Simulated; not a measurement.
# Sb2W: the cost of one run

Program: an electronic-structure code. Level of theory: DFT PBEsol, scalar-relativistic, plane waves, PAW. These are calculated values, not measurements.

2 further runs of the same task are left out: 2 set aside as unsound or not needed. Runs told in other sessions of the task aren't counted.

### Step 1. The starting structure

Symmetry: Cmc2_1, No. 36, orthorhombic system. Conventional cell: a = 3.150 Å, b = 11.133 Å, c = 4.954 Å, α = 90.00°, β = 90.00°, γ = 90.00°. P (site symmetry m) is surrounded by 1 P at 2.16 Å and 4 W at 2.47 to 2.48 Å. Around P (site symmetry m) lie 1 P at 2.16 Å and 3 W at 2.48 Å. W (site symmetry m) is surrounded by 7 P at 2.47 to 2.48 Å.

As a file:

```xyz
6
Lattice="1.5748 -5.5664 0.0000 1.5748 5.5664 0.0000 0.0000 0.0000 4.9541" Properties=species:S:1:pos:R:3 pbc="T T T"
P     1.5748   -0.7804    1.8962
P     1.5748    0.7804    4.3733
P     1.5748   -2.2601    3.4708
P     1.5748    2.2601    0.9938
W     1.5748   -4.5297    2.4753
W     1.5748    4.5297   -0.0018
```

It is the result of an earlier relaxation at this level (volume 14.48 Å³/atom; gap on the mesh: none (metal)).

### Step 2. P → Sb: the starting cell

The start of Sb2W: fractional positions of relaxed P2W, cell scaled by 1.112, a guess from tabulated radii.

### Step 3. Quick check of gap, pressure and forces (Sb2W)

Input file input.yaml:

```yaml
crystal:
  lattice:
    - [1.7511644023, -6.1898463342, 0.0]
    - [1.7511644023, 6.1898463342, 0.0]
    - [0.0, 0.0, 5.5089666765]
  atoms:
    - { symbol: Sb, position: [0.5700998191, 0.4299001809, 0.382757201] }
    - { symbol: Sb, position: [0.4299001809, 0.5700998191, 0.882757201] }
    - { symbol: Sb, position: [0.7030101609, 0.2969898391, 0.7005971521] }
    - { symbol: Sb, position: [0.2969898391, 0.7030101609, 0.2005971521] }
    - { symbol: W, position: [0.9068796151, 0.0931203849, 0.4996456469] }
    - { symbol: W, position: [0.0931203849, 0.9068796151, -0.0003543531] }
basis:
  ecutwfc: 420
kpoints:
  mp_grid: { grid: [6, 6, 4] }
hamiltonian:
  xc: pbesol
scf:
  occupations: { method: gaussian, width: 0.1 }
output:
  forces: true
  stress: true
  eigenvalues: true
```

Started as:

```console
> dft run input.yaml --threads 1 --pin off --max-ram 2560MiB --backend cpu --events-out ev --progress --plain --runs-dir out
```

What time and memory should one allow on 1 thread of Arm Neoverse V1, shared host?

About 20 s, with a peak of 0.47 GiB.
